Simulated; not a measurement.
This script for a single point in a Gaussian basis of C4H7FSe, SMILES CC1(F)CC[Se]1 with the DFT code, driven from Python holds a mistake.

Script `c4h7fse.py`:
```python
"""Single point of C4H7FSe in a Gaussian basis."""

import json

import dft

geometry_ang = [
    ("C", [1.6543, -0.2277, 0.4393]),
    ("C", [0.4653, 0.558, -0.1083]),
    ("F", [0.8747, 1.5653, -0.9653]),
    ("C", [-0.6147, -0.3174, -0.7394]),
    ("C", [-1.7221, 0.0512, 0.2365]),
    ("Se", [-0.6533, 1.2697, 1.3155]),
    ("H", [1.3132, -1.0107, 1.15]),
    ("H", [2.3445, 0.461, 0.9703]),
    ("H", [2.2037, -0.7108, -0.3961]),
    ("H", [-0.3811, -1.4041, -0.6983]),
    ("H", [-0.8605, 0.0065, -1.7741]),
    ("H", [-2.0629, -0.8224, 0.8321]),
    ("H", [-2.5611, 0.5814, -0.2623]),
]
c4h7fse = dft.Crystal.molecule()
for symbol, xyz in geometry_ang:
    c4h7fse = c4h7fse.atom(symbol, xyz)

job = c4h7fse.calculation().basis(gaussian="cc-pVDZ").correlation("mp2").correlation("cisd")
outcome = job.run()
data = outcome.report

print("reference energy %16.6f eV" % data["reference_energy_ev"])
print("total energy     %16.6f eV" % data["free_energy_ev"])
print("occupied orbitals outside the frozen core (up, down):", data["n_occupied"], " frozen:", data["n_frozen"], " virtual:", data["n_virtual"])

print("correlation energy", round(data["free_energy_ev"] - data["reference_energy_ev"], 5), "eV")
cluster = data["correlation"].get("coupled_cluster")
if cluster:
    print("cycles", cluster["cycles"], " T1 diagnostic", round(cluster["t1_diagnostic"], 4), " largest double", round(cluster["largest_double"], 4))
with open("c4h7fse.json", "w") as handle:
    json.dump({k: data[k] for k in ("free_energy_ev", "reference_energy_ev", "n_occupied", "n_virtual")}, handle, indent=1)
```

Output of `python c4h7fse.py`:
```text
Traceback (most recent call last):
  File "c4h7fse.py", line 26, in <module>
    job = c4h7fse.calculation().basis(gaussian="cc-pVDZ").correlation("mp2").correlation("cisd")
  ...
dft.errors.InputError: .correlation('cisd'): not one of mp2, rpa, ccsd, ccsd_t, bccd, bccd_t, ccsdt, ccsdt_q, ccsdt_q_b, ccsdtq, fci, sc_nevpt2, fic_nevpt4_sd, fic_mrcisd_q, fic_mrcisd_q_relaxed  [correlation.method]
```
(Library frames cut from the traceback.)

What is wrong, and how is it mended?

The fault: the correlation method isn't served. The correction:

```diff
--- before
+++ after
@@ -25,3 +25,3 @@
 
-job = c4h7fse.calculation().basis(gaussian="cc-pVDZ").correlation("mp2").correlation("cisd")
+job = c4h7fse.calculation().basis(gaussian="cc-pVDZ").correlation("mp2")
 outcome = job.run()
```

The mended script runs so:

`python c4h7fse.py` gives:
```text
reference energy    -72240.101681 eV
total energy        -72264.116383 eV
occupied orbitals outside the frozen core (up, down): [23, 23]  frozen: 14  virtual: [95, 95]
correlation energy -24.0147 eV
```

It writes `c4h7fse.json`:
```json
{
 "free_energy_ev": -72264.11638260266,
 "reference_energy_ev": -72240.10168103442,
 "n_occupied": [
  23,
  23
 ],
 "n_virtual": [
  95,
  95
 ]
}
```

Total energies depend on the basis set; only differences at equal settings carry meaning. The geometry is a force-field or estimated start, not a minimum of this method, and the basis set is short of its limit. Inner cores stay frozen; a filled d shell under the valence of the heavier atoms is correlated with it. It ran for 6 s on 1 thread of Arm Neoverse V1 (shared host), peak memory 0.36 GiB.
